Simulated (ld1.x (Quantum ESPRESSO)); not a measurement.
# Pseudopotential generation for Te: TM, PBE

Task: generate the file, and judge it by its errors in other configurations, its logarithmic derivatives, its ghosts and its cutoff.

The numbers are computed with ld1.x (Quantum ESPRESSO) 7.5 (PBE, scalar-relativistic, spin-unpolarised reference atom).

## (1) The design

The settings as typed:

| Property | Result |
| --- | --- |
| element | tellurium (Te, Z = 52) |
| type | norm-conserving Troullier–Martins (Kleinman–Bylander form) |
| frozen core | [Kr] |
| valence charge | 16 |
| reference configuration | 4d10 5s2 5p2 (charge +2) |
| partial waves | 5s (bound): rc 1.70 bohr; 5p (bound): rc 2.15 bohr; 4d (bound): rc 0.90 bohr |
| local potential | the d channel |
| core correction | not asked for |

The outer shells as boxes (Hund's rule for the drawing; the calculation is spin-unpolarised):

```
[Kr] core
4d [↑↓][↑↓][↑↓][↑↓][↑↓]
5s [↑↓]
5p [↑ ][↑ ][  ]
```

An earlier all-electron run gives the scale for the radii.

All-electron outer shells of the reference configuration (PBE, scalar-relativistic, ld1.x):

```json
{"shell": "4p", "level (eV)": "-133.82", "outermost node (bohr)": "0.38", "outermost maximum (bohr)": "0.74"}
{"shell": "4d", "level (eV)": "-60.99", "outermost node (bohr)": "0.36", "outermost maximum (bohr)": "0.81"}
{"shell": "5s", "level (eV)": "-32.71", "outermost node (bohr)": "0.91", "outermost maximum (bohr)": "1.75"}
{"shell": "5p", "level (eV)": "-22.30", "outermost node (bohr)": "0.99", "outermost maximum (bohr)": "2.04"}
{"shell": "4f", "level (eV)": "-4.87", "outermost node (bohr)": "–", "outermost maximum (bohr)": "4.42"}
```

## (2) Generating the potential

Te.in reads:

```
 &input
   title='Te', zed=52., rel=1, dft='PBE', iswitch=3,
   config='[Kr] 4d10 5s2 5p2',
   nld=3, rlderiv=2.35, eminld=-6.0, emaxld=5.0, deld=0.02
 /
 &inputp
   pseudotype=2, tm=.true., lloc=2,
   nlcc=.false.,
   file_pseudopw='Te.UPF', file_wfcaegen='ae.wfc', file_wfcncgen='nc.wfc', file_beta='beta', file_chi='chi'
 /
3
5S  1  0   2.00   0.00  1.70  1.70  0.0
5P  2  1   2.00   0.00  2.15  2.15  0.0
4D  3  2  10.00   0.00  0.90  0.90  0.0
 &test
   configts(1)='4d10 5s2 5p2'
 /
```

Launch:

```
$ ld1.x < Te.in > Te.out
```

Output in Te.out (without the banner and most projector matrices):

```text
     Program LD1 v.7.5
     --------------------------- All-electron run ----------------------------

     Te
     scalar relativistic calculation

     atomic number is 52.00
     dft =PBE   lsd =0 sic =0 latt =0  beta=0.20 tr2=1.0E-14
     Exchange-correlation= PBE
                           (   1   4   3   4   0   0   0)
     mesh =1245 r(mesh) =  99.36066 a.u. xmin = -7.00 dx = 0.01250
     1 Ry =  13.60569312 eV, c = 137.03599908

     n l     nl                  e(Ry)          e(Ha)          e(eV)
     1 0     1S 1( 2.00)     -2326.1613     -1163.0807    -31649.0370
     2 0     2S 1( 2.00)      -357.9346      -178.9673     -4869.9480
     2 1     2P 1( 6.00)      -321.4546      -160.7273     -4373.6131
     3 0     3S 1( 2.00)       -72.3804       -36.1902      -984.7850
     3 1     3P 1( 6.00)       -60.5232       -30.2616      -823.4601
     4 0     4S 1( 2.00)       -13.5102        -6.7551      -183.8157
     4 1     4P 1( 6.00)        -9.8358        -4.9179      -133.8230
     3 2     3D 1(10.00)       -42.5999       -21.3000      -579.6015
     4 2     4D 1(10.00)        -4.4825        -2.2412       -60.9875
     5 0     5S 1( 2.00)        -2.4044        -1.2022       -32.7142
     5 1     5P 1( 2.00)        -1.6393        -0.8196       -22.3038

     final scf error:  5.1E-15 reached in  23 iterations

     Etot =  -13586.937253 Ry,   -6793.468626 Ha, -184859.698745 eV

     Ekin =   14236.208278 Ry,    7118.104139 Ha,  193693.481072 eV
     Encl =  -32797.213261 Ry,  -16398.606630 Ha, -446228.818913 eV
     Eh   =    5323.971031 Ry,    2661.985516 Ha,   72436.316047 eV
     Exc  =    -349.903302 Ry,    -174.951651 Ha,   -4760.676951 eV

     normalization and overlap integrals

     s(1S/1S) =  1.000000  <r> =   0.0278  <r2> =    0.0010  r(max) =   0.0178
     s(2S/2S) =  1.000000  <r> =   0.1198  <r2> =    0.0169  r(max) =   0.1014
     s(2P/2P) =  1.000000  <r> =   0.1048  <r2> =    0.0134  r(max) =   0.0810
     s(3S/3S) =  1.000000  <r> =   0.3221  <r2> =    0.1186  r(max) =   0.2934
     s(3P/3P) =  1.000000  <r> =   0.3202  <r2> =    0.1189  r(max) =   0.2861
     s(4S/4S) =  1.000000  <r> =   0.7645  <r2> =    0.6604  r(max) =   0.7038
     s(4P/4P) =  1.000000  <r> =   0.8207  <r2> =    0.7679  r(max) =   0.7399
     s(3D/3D) =  1.000000  <r> =   0.2968  <r2> =    0.1043  r(max) =   0.2372
     s(4D/4D) =  1.000000  <r> =   0.9680  <r2> =    1.0994  r(max) =   0.8076
     s(5S/5S) =  1.000000  <r> =   1.9754  <r2> =    4.3872  r(max) =   1.7529
     s(5P/5P) =  1.000000  <r> =   2.3422  <r2> =    6.1999  r(max) =   2.0365

     ------------------------ End of All-electron run ------------------------

     --------------------- Generating NC pseudopotential ---------------------

      Generating local pot.: lloc=2, matching radius rcloc =   0.9000

      Wfc   5S  rcut= 1.688  Using Troullier-Martins method

      Wfc   5P  rcut= 2.168  Using Troullier-Martins method

     ------------------- End of pseudopotential generation -------------------

     [... the all-electron block is printed once more ...]


     Computing logarithmic derivative in   2.35144
     Computing logarithmic derivative in   2.35144
     Computing the partial wave expansion
     R is outside the sphere for l=    0 j= 0.00
     R is outside the sphere for l=    1 j= 0.00
       no projector for channel:   2

     ---------------------- Testing the pseudopotential ----------------------

     Te
     scalar relativistic calculation

     atomic number is 52.00   valence charge is 16.00
     dft =PBE   lsd =0 sic =0 latt =0  beta=0.20 tr2=1.0E-14
     mesh =1245 r(mesh) =  99.36066 xmin = -7.00 dx = 0.01250

     n l     nl             e AE (Ry)        e PS (Ry)    De AE-PS (Ry)
     3 2     4D   1(10.00)       -4.48250       -4.48248       -0.00002
     1 0     5S   1( 2.00)       -2.40445       -2.40446        0.00001
     2 1     5P   1( 2.00)       -1.63930       -1.63930        0.00000

     eps = 1.0E-14  iter = 19

     Etot =  -13586.937253 Ry,   -6793.468626 Ha, -184859.698745 eV
     Etotps =  -186.800825 Ry,     -93.400412 Ha,   -2541.554694 eV

     Ekin =     129.185512 Ry,      64.592756 Ha,    1757.658435 eV
     Encl =    -441.240105 Ry,    -220.620053 Ha,   -6003.377463 eV
     Ehrt =     139.515853 Ry,      69.757927 Ha,    1898.209886 eV
     Ecxc =     -18.762933 Ry,      -9.381466 Ha,    -255.282703 eV
     Epseu=       4.500848 Ry,       2.250424 Ha,      61.237150 eV

     ---------------------- End of pseudopotential test ----------------------
```

Wall time 2 s (1 thread of Neoverse-V2, shared host). (Generation and the later configuration tests together.)

Partial waves on a coarse radial grid (AE all-electron, PS pseudo):

```
r (bohr)    4d AE   4d PS
   0.108  -0.3951  0.0153
   0.215  -0.5788  0.1091
   0.322  -0.2060  0.3081
   0.430   0.3170  0.5745
   0.538   0.7381  0.8304
   0.645   0.9919  1.0129
   0.752   1.1004  1.1023
   0.860   1.1056  1.1056
   0.968   1.0466  1.0466
   1.075   0.9550  0.9550
   1.182   0.8499  0.8499
   1.290   0.7422  0.7422
   1.398   0.6399  0.6399
   1.505   0.5473  0.5473
   1.612   0.4649  0.4649
   1.720   0.3921  0.3921
   1.828   0.3292  0.3292
   1.935   0.2757  0.2757
   2.042   0.2303  0.2303
   2.150   0.1915  0.1915
   2.258   0.1588  0.1588
   2.365   0.1316  0.1316
   2.472   0.1089  0.1089
   2.580   0.0897  0.0897
   2.688   0.0738  0.0738
   2.795   0.0608  0.0608
```

## (3) Configuration tests

Te.test.in reads:

```
 &input
   title='Te', zed=52., rel=1, dft='PBE', iswitch=2,
   config='[Kr] 4d10 5s2 5p2'
 /
 &test
   file_pseudo='Te.UPF', nconf=8,
   configts(1)='4d10 5s2 5p2',
   configts(2)='4d10 5s2 5p4',
   configts(3)='4d10 5s2 5p3',
   configts(4)='4d10 5s2 5p1',
   configts(5)='4d10 5s1 5p5',
   configts(6)='4d9 5s2 5p4',
   configts(7)='4d10 5s2 5p4.3',
   configts(8)='4d9 5s2 5p5'
 /
```

Launch:

```
$ ld1.x < Te.test.in > Te.test.out
```

Te.test.out, the pseudopotential blocks:

```text
     ---------------------- Testing the pseudopotential ----------------------

     Te
     scalar relativistic calculation

     atomic number is 52.00   valence charge is 16.00
     dft =PBE   lsd =0 sic =0 latt =0  beta=0.20 tr2=1.0E-14
     mesh =1245 r(mesh) =  99.36066 xmin = -7.00 dx = 0.01250

     n l     nl             e AE (Ry)        e PS (Ry)    De AE-PS (Ry)
     3 2     4D   1(10.00)       -4.48250       -4.48248       -0.00002
     1 0     5S   1( 2.00)       -2.40445       -2.40446        0.00001
     2 1     5P   1( 2.00)       -1.63930       -1.63930        0.00000

     eps = 9.1E-16  iter = 20

     Etot =  -13586.937253 Ry,   -6793.468626 Ha, -184859.698745 eV
     Etotps =  -186.800825 Ry,     -93.400412 Ha,   -2541.554698 eV

     Ekin =     129.185512 Ry,      64.592756 Ha,    1757.658430 eV
     Encl =    -441.240105 Ry,    -220.620052 Ha,   -6003.377462 eV
     Ehrt =     139.515853 Ry,      69.757927 Ha,    1898.209886 eV
     Ecxc =     -18.762933 Ry,      -9.381466 Ha,    -255.282703 eV
     Epseu=       4.500848 Ry,       2.250424 Ha,      61.237150 eV

     ---------------------- End of pseudopotential test ----------------------

     ---------------------- Testing the pseudopotential ----------------------

     Te
     [...]
     n l     nl             e AE (Ry)        e PS (Ry)    De AE-PS (Ry)
     3 2     4D   1(10.00)       -3.06146       -3.07219        0.01073  !
     1 0     5S   1( 2.00)       -1.11044       -1.11165        0.00121
     2 1     5P   1( 4.00)       -0.43754       -0.43806        0.00052

     eps = 9.7E-15  iter = 20

     Etot =  -13588.969734 Ry,   -6794.484867 Ha, -184887.352059 eV
     Etotps =  -188.834683 Ry,     -94.417342 Ha,   -2569.226750 eV
     dEtot_ae =      -2.032481 Ry
     dEtot_ps =      -2.033858 Ry,   Delta E=       0.001377 Ry

     [...]
     ---------------------- End of pseudopotential test ----------------------

     ---------------------- Testing the pseudopotential ----------------------

     Te
     [...]
     n l     nl             e AE (Ry)        e PS (Ry)    De AE-PS (Ry)
     3 2     4D   1(10.00)       -3.72467       -3.73157        0.00690  !
     1 0     5S   1( 2.00)       -1.72300       -1.72393        0.00093
     2 1     5P   1( 3.00)       -1.00564       -1.00615        0.00051

     eps = 3.1E-15  iter = 20

     Etot =  -13588.254684 Ry,   -6794.127342 Ha, -184877.623306 eV
     Etotps =  -188.118909 Ry,     -94.059455 Ha,   -2559.488149 eV
     dEtot_ae =      -1.317431 Ry
     dEtot_ps =      -1.318084 Ry,   Delta E=       0.000653 Ry

     [...]
     ---------------------- End of pseudopotential test ----------------------

     ---------------------- Testing the pseudopotential ----------------------

     Te
     [...]
     n l     nl             e AE (Ry)        e PS (Ry)    De AE-PS (Ry)
     3 2     4D   1(10.00)       -5.31680       -5.30646       -0.01034  !
     1 0     5S   1( 2.00)       -3.13782       -3.13592       -0.00190
     2 1     5P   1( 1.00)       -2.32305       -2.32163       -0.00141

     eps = 6.5E-15  iter = 31

     Etot =  -13584.960316 Ry,   -6792.480158 Ha, -184832.801151 eV
     Etotps =  -184.823963 Ry,     -92.411982 Ha,   -2514.658129 eV
     dEtot_ae =       1.976937 Ry
     dEtot_ps =       1.976861 Ry,   Delta E=       0.000075 Ry

     [...]
     ---------------------- End of pseudopotential test ----------------------

     ---------------------- Testing the pseudopotential ----------------------

     Te
     [...]
     n l     nl             e AE (Ry)        e PS (Ry)    De AE-PS (Ry)
     3 2     4D   1(10.00)       -3.16026       -3.17307        0.01281  !
     1 0     5S   1( 1.00)       -1.16552       -1.16664        0.00112
     2 1     5P   1( 5.00)       -0.47804       -0.47837        0.00033

     eps = 6.0E-15  iter = 26

     Etot =  -13588.289507 Ry,   -6794.144754 Ha, -184878.097105 eV
     Etotps =  -188.153669 Ry,     -94.076834 Ha,   -2559.961076 eV
     dEtot_ae =      -1.352255 Ry
     dEtot_ps =      -1.352844 Ry,   Delta E=       0.000589 Ry

     [...]
     ---------------------- End of pseudopotential test ----------------------

     ---------------------- Testing the pseudopotential ----------------------

     Te
     [...]
     n l     nl             e AE (Ry)        e PS (Ry)    De AE-PS (Ry)
     3 2     4D   1( 9.00)       -4.20658       -4.25404        0.04746  !
     1 0     5S   1( 2.00)       -1.88482       -1.88395       -0.00087
     2 1     5P   1( 4.00)       -1.11336       -1.10806       -0.00530  !

     eps = 5.2E-15  iter = 18

     Etot =  -13585.349634 Ry,   -6792.674817 Ha, -184838.098092 eV
     Etotps =  -185.184248 Ry,     -92.592124 Ha,   -2519.560054 eV
     dEtot_ae =       1.587619 Ry
     dEtot_ps =       1.616577 Ry,   Delta E=      -0.028958 Ry

     [...]
     ---------------------- End of pseudopotential test ----------------------

     ---------------------- Testing the pseudopotential ----------------------

     Te
     [...]
     n l     nl             e AE (Ry)        e PS (Ry)    De AE-PS (Ry)
     3 2     4D   1(10.00)       -2.88558       -2.89690        0.01132  !
     1 0     5S   1( 2.00)       -0.94445       -0.94564        0.00120
     2 1     5P   1( 4.30)       -0.28375       -0.28421        0.00045

     eps = 5.5E-15  iter = 25

     Etot =  -13589.077671 Ry,   -6794.538835 Ha, -184888.820609 eV
     Etotps =  -188.942798 Ry,     -94.471399 Ha,   -2570.697722 eV
     dEtot_ae =      -2.140418 Ry
     dEtot_ps =      -2.141973 Ry,   Delta E=       0.001555 Ry

     [...]
     ---------------------- End of pseudopotential test ----------------------

     ---------------------- Testing the pseudopotential ----------------------

     Te
     [...]
     n l     nl             e AE (Ry)        e PS (Ry)    De AE-PS (Ry)
     3 2     4D   1( 9.00)       -3.51714       -3.57240        0.05526  !
     1 0     5S   1( 2.00)       -1.24575       -1.24739        0.00163
     2 1     5P   1( 5.00)       -0.51555       -0.51288       -0.00267

     eps = 4.4E-15  iter = 28

     Etot =  -13586.157940 Ry,   -6793.078970 Ha, -184849.095647 eV
     Etotps =  -185.988823 Ry,     -92.994412 Ha,   -2530.506851 eV
     dEtot_ae =       0.779313 Ry
     dEtot_ps =       0.812002 Ry,   Delta E=      -0.032688 Ry

     [...]
     ---------------------- End of pseudopotential test ----------------------
```

Energies count from the reference configuration 4d10 5s2 5p2; the error is all-electron less pseudo. The frozen-core shift comes from a second all-electron run, not shown, with the core orbitals held at their reference shape; it is that run's ΔE less the relaxed one.

| valence configuration | charge | ΔE all-electron (eV) | error AE − PS (meV) | frozen-core shift (meV) |
| --- | --- | --- | --- | --- |
| 4d10 5s2 5p4 | 0 | -27.653 | +19 | -4.5 |
| 4d10 5s2 5p3 | +1 | -17.925 | +8.9 | -3.2 |
| 4d10 5s2 5p1 | +3 | 26.898 | +1.0 | +6.7 |
| 4d10 5s1 5p5 | 0 | -18.398 | +8.0 | -5.0 |
| 4d9 5s2 5p4 | +1 | 21.601 | -394 | +141 |
| 4d10 5s2 5p4.3 | -0.3 | -29.122 | +21 | -4.7 |
| 4d9 5s2 5p5 | 0 | 10.603 | -445 | +132 |

## (4) Logarithmic derivatives

Taken from the files of the generation run. The phase is arctan(r·u′/u) with u = r·R, unwrapped, with energies in Ry. A pole is an energy at which the radial function vanishes at the test radius. The pseudo phase is shifted by a multiple of π to meet the all-electron one at the reference energy. Levels narrower than the energy grid can be missing from the poles. The last column is the largest difference on the grid between −1 and +1 Ry.

```tsv
channel	radius (bohr)	reference (Ry)	poles AE	poles PS	window around the reference with phases within 0.05 rad (Ry)	largest difference near zero (rad)
s	2.35	-2.40	-0.81	-0.88, 4.08	below 0.8	0.048
p	2.35	-1.64	0.71	0.63	below 2.8	0.009
d	2.35	-4.48	-4.41, 3.37	-4.41, 3.34	the whole range	0.008
```

Phases (rad) along the scan:

```
E (Ry)    s AE    s PS    d AE    d PS
 -6.00   1.321   1.319   1.359   1.359
 -5.48   1.292   1.291   1.337   1.337
 -4.96   1.253   1.251   1.285   1.285
 -4.44   1.190   1.188  -1.515  -1.515
 -3.92   1.077   1.074  -1.772  -1.772
 -3.40   0.812   0.806  -1.818  -1.818
 -2.88  -0.031  -0.036  -1.859  -1.859
 -2.36  -1.032  -1.032  -1.909  -1.909
 -1.84  -1.361  -1.363  -1.981  -1.981
 -1.32  -1.496  -1.500  -2.098  -2.099
 -0.80  -1.573  -1.581  -2.328  -2.330
 -0.28  -1.627  -1.641  -2.861  -2.866
  0.24  -1.672  -1.697  -3.718  -3.725
  0.76  -1.715  -1.763  -4.218  -4.223
  1.28  -1.763  -1.866  -4.436  -4.439
  1.80  -1.822  -2.113  -4.551  -4.553
  2.32  -1.907  -3.280  -4.622  -4.624
  2.84  -2.048  -4.354  -4.672  -4.674
  3.36  -2.337  -4.585  -4.712  -4.714
  3.88  -3.007  -4.685  -4.746  -4.748
  4.40  -3.828  -4.751  -4.778  -4.780
  4.92  -4.219  -4.809  -4.810  -4.813
```

## (5) Plane-wave convergence, by spherical Bessel functions

A separate test, outside the generator: the pseudo-atom's Hamiltonian at the reference potential is diagonalised in spherical Bessel functions j_l(qr) that vanish at 20 bohr, with q² up to the cutoff.

All-electron valence levels (Ry): 5s -2.4045, 5p -1.6393, 4d -4.4825. The lowest levels of each channel (Ry) by cutoff; the last column sums, over occupied levels, occupation times the distance from the level at 400 Ry. A positive value at high cutoff is not a bound level.

```
cutoff (Ry)      s #1     s #2     p #1     p #2     d #1     f #1  Σ f·Δε (mRy)
          8   -3.0458  -2.2824  -1.6275  -0.5767  -1.3452  -0.3351       31640.7
         15   -8.9713  -2.3875  -1.6373  -0.5777  -1.9758  -0.3403       25104.5
         30  -17.2846  -2.4018  -4.2994  -1.6388  -3.2694  -0.3440       12136.7
         45  -19.5046  -2.4039  -6.8579  -1.6393  -4.0186  -0.3456        4640.0
         60  -20.0166  -2.4043  -7.6468  -1.6393  -4.3337  -0.3461        1488.3
         90  -20.1621  -2.4044  -8.0576  -1.6393  -4.4682  -0.3464         142.8
        140  -20.1683  -2.4045  -8.0968  -1.6393  -4.4822  -0.3464           2.6
        160  -20.1687  -2.4045  -8.0969  -1.6393  -4.4824  -0.3464           0.8
        200  -20.1692  -2.4045  -8.0971  -1.6393  -4.4824  -0.3464           0.5
        400  -20.1696  -2.4045  -8.0974  -1.6393  -4.4825  -0.3464           0.0
```

The sum stays within 10 mRy from 140 Ry and within 1 mRy from 160 Ry. The sum leaves out empty levels, which can need more. Ghost test: ghost states, bound below the all-electron valence or empty levels of the same l: s at -274.4 eV, p at -110.2 eV.

## (6) Outcome

```
                                                quantity                             value
               cutoffs for 10 and 1 mRy, occupied levels                 140 Ry and 160 Ry
                                            bound ghosts  s at -274.42 eV, p at -110.17 eV
                            largest test error (AE − PS)         -445 meV, for 4d9 5s2 5p5
largest phase difference near zero energy, channels read                         0.048 rad
```

A bound ghost (s, p) makes it unfit for use: electrons can fall into a state that the atom doesn't have. By total energies transferability is poor: the largest error is 445 meV on 10.6 eV, for 4d9 5s2 5p5. By its cutoff, 140 Ry for the looser tolerance, it is very hard. The slowest occupied level is 4d: taken alone it needs 140 Ry to come within 1 mRy, against 35 Ry for 5s. 
